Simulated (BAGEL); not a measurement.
# RI-MP2/def2-SVPD (density fitting with qzvpp-jkfit) run of GeBrCl (SMILES [Cl][Ge][Br])

What is the energy change on altering one bond length of GeBrCl at RI-MP2/def2-SVPD (density fitting with qzvpp-jkfit)? 

Program for the calculation: BAGEL 1.2.2.

## 1. The structure to begin with

GeBrCl has 3 atoms, charge 0, and is taken as a singlet. As SMILES, `[Cl][Ge][Br]`. The coordinates come from a PBE0-D4/def2-TZVP relaxation.

Bond lengths: Cl1–Ge2 2.181 Å, Ge2–Br3 2.342 Å. Angles: Cl1–Ge2–Br3 100.5°.

## 2. A single-point energy at RI-MP2/def2-SVPD (density fitting with qzvpp-jkfit)

The input, job.json:

```json
{ "bagel": [

{
  "title": "molecule",
  "basis": "def2-svpd.json",
  "df_basis": "qzvpp-jkfit",
  "angstrom": "true",
  "geometry": [
    { "atom": "Cl", "xyz": [    0.416900,    1.650900,    0.399000 ] },
    { "atom": "Ge", "xyz": [   -0.850800,    0.093400,   -0.452200 ] },
    { "atom": "Br", "xyz": [    0.423000,   -1.809000,    0.040000 ] }
  ]
},
{ "title": "hf" },
{ "title": "mp2", "ncore": 23 }

]}
```

The basis set def2-SVPD is read from a file made from the Basis Set Exchange's data (not shown).

The run is started by

```bash
$ BAGEL_NUM_THREADS=1 BAGEL job.json > job.out
```

Output:

```text
* using 1 threads per process

  ===============================================================
  ===============================================================

  *** Geometry ***

  { "atom" : "Cl", "xyz" : [      0.787827,      3.119749,      0.754001 ] },
  { "atom" : "Ge", "xyz" : [     -1.607779,      0.176500,     -0.854534 ] },
  { "atom" : "Br", "xyz" : [      0.799354,     -3.418515,      0.075589 ] },

  Number of auxiliary basis functions:      660

  Since a DF basis is specified, we compute 2- and 3-index integrals:
    o Being stored without compression. Storage requirement is 0.059 GB

  Number of basis functions:      106
  Number of electrons      :       84

    * METHOD: MOLECULE                             0.53

  *** RHF ***

  === Nuclear Repulsion ===
   475.5870900457

      * DIIS with orbital gradients will be used.

  === RHF iteration (def2-svpd.json) ===
      0      -5106.53435819          0.00992773           0.30
      1      -5106.62125756          0.00663363           0.29
      2      -5106.65633678          0.00084053           0.27
      3      -5106.65788252          0.00031929           0.27
      4      -5106.65814731          0.00011602           0.30
      5      -5106.65817993          0.00004069           0.29
      6      -5106.65818423          0.00001125           0.28
      7      -5106.65818448          0.00000263           0.29
      8      -5106.65818449          0.00000110           0.29
      9      -5106.65818450          0.00000044           0.29
     10      -5106.65818450          0.00000014           0.29
     11      -5106.65818450          0.00000005           0.30
     12      -5106.65818450          0.00000002           0.29
     13      -5106.65818450          0.00000001           0.29
    * SCF iteration converged.

    * Permanent dipole moment:
           (    0.728535,    -0.072994,     0.387803) a.u.

    * METHOD: HF                                   4.61

  *** RHF ***

  === Nuclear Repulsion ===
   475.5870900457

      * DIIS with orbital gradients will be used.

  === RHF iteration (def2-svpd.json) ===
      0      -5106.65818450          0.00000000           0.29
    * SCF iteration converged.

    * Permanent dipole moment:
           (    0.728535,    -0.072994,     0.387802) a.u.

  === DF-MP2 calculation ===

    * freezing 23 orbitals
    * 3-index integral transformation done
    * assembly done

      MP2 correlation energy:   -0.5886898905      0.13

      MP2 total energy:       -5107.2468743875

    * METHOD: MP2                                  0.71

  ===============================================================
```

Run time: 6 s. Hardware: 1 thread of Arm Neoverse V1, shared host; peak memory 0.22 GiB.

## 3. The distorted shape, same level

The input, input.json:

```json
{ "bagel": [

{
  "title": "molecule",
  "basis": "def2-svpd.json",
  "df_basis": "qzvpp-jkfit",
  "angstrom": "true",
  "geometry": [
    { "atom": "Cl", "xyz": [    0.034771,    2.221604,    0.251344 ] },
    { "atom": "Ge", "xyz": [   -1.232929,    0.664104,   -0.599856 ] },
    { "atom": "Br", "xyz": [    0.423000,   -1.809000,    0.040000 ] }
  ]
},
{ "title": "hf" },
{ "title": "mp2", "ncore": 23 }

]}
```

The basis set def2-SVPD is read from a file made from the Basis Set Exchange's data (not shown).

The run is started by

```bash
$ BAGEL_NUM_THREADS=1 BAGEL input.json > input.out
```

Output:

```text
* using 1 threads per process

  ===============================================================
  ===============================================================

  *** Geometry ***

  { "atom" : "Cl", "xyz" : [      0.065708,      4.198223,      0.474971 ] },
  { "atom" : "Ge", "xyz" : [     -2.329898,      1.254975,     -1.133564 ] },
  { "atom" : "Br", "xyz" : [      0.799354,     -3.418515,      0.075589 ] },

  Number of auxiliary basis functions:      660

  Since a DF basis is specified, we compute 2- and 3-index integrals:
    o Being stored without compression. Storage requirement is 0.059 GB

  Number of basis functions:      106
  Number of electrons      :       84

    * METHOD: MOLECULE                             0.51

  *** RHF ***

  === Nuclear Repulsion ===
   404.3185422294

      * DIIS with orbital gradients will be used.

  === RHF iteration (def2-svpd.json) ===
      0      -5106.44917037          0.01085586           0.30
      1      -5106.54984557          0.00849198           0.29
      2      -5106.61345484          0.00086891           0.29
      3      -5106.61525748          0.00033728           0.30
      4      -5106.61557946          0.00013935           0.29
      5      -5106.61564580          0.00004978           0.29
      6      -5106.61565466          0.00001447           0.29
      7      -5106.61565521          0.00000518           0.28
      8      -5106.61565528          0.00000260           0.29
      9      -5106.61565530          0.00000109           0.29
     10      -5106.61565530          0.00000029           0.29
     11      -5106.61565530          0.00000013           0.29
     12      -5106.61565530          0.00000006           0.28
     13      -5106.61565530          0.00000002           0.29
     14      -5106.61565530          0.00000001           0.28
    * SCF iteration converged.

    * Permanent dipole moment:
           (    1.703226,    -1.816544,     0.734282) a.u.

    * METHOD: HF                                   4.89

  *** RHF ***

  === Nuclear Repulsion ===
   404.3185422294

      * DIIS with orbital gradients will be used.

  === RHF iteration (def2-svpd.json) ===
      0      -5106.61565530          0.00000000           0.29
    * SCF iteration converged.

    * Permanent dipole moment:
           (    1.703226,    -1.816543,     0.734282) a.u.

  === DF-MP2 calculation ===

    * freezing 23 orbitals
    * 3-index integral transformation done
    * assembly done

      MP2 correlation energy:   -0.5871926402      0.13

      MP2 total energy:       -5107.2028479438

    * METHOD: MP2                                  0.71

  ===============================================================
```

It took 6.3 s on 1 thread of Arm Neoverse V1, shared host; peak memory 0.22 GiB.

## 4. Results

Level: RI-MP2/def2-SVPD (density fitting with qzvpp-jkfit), 23 core orbitals frozen.

```
                                                           quantity           value
                                          first shape: total energy  -5107.24687 Eh
          first shape: correlation energy (23 core orbitals frozen)      -588.7 mEh
                                      distorted shape: total energy  -5107.20285 Eh
      distorted shape: correlation energy (23 core orbitals frozen)      -587.2 mEh
energy change with the Ge2–Br3 bond stretched from 2.342 to 3.044 Å        1.198 eV
```

In words: With the Ge2–Br3 bond stretched from 2.342 to 3.044 Å the energy rises by 1.20 eV (28 kcal/mol). The first shape isn't relaxed at this level, so the change isn't measured from a minimum.
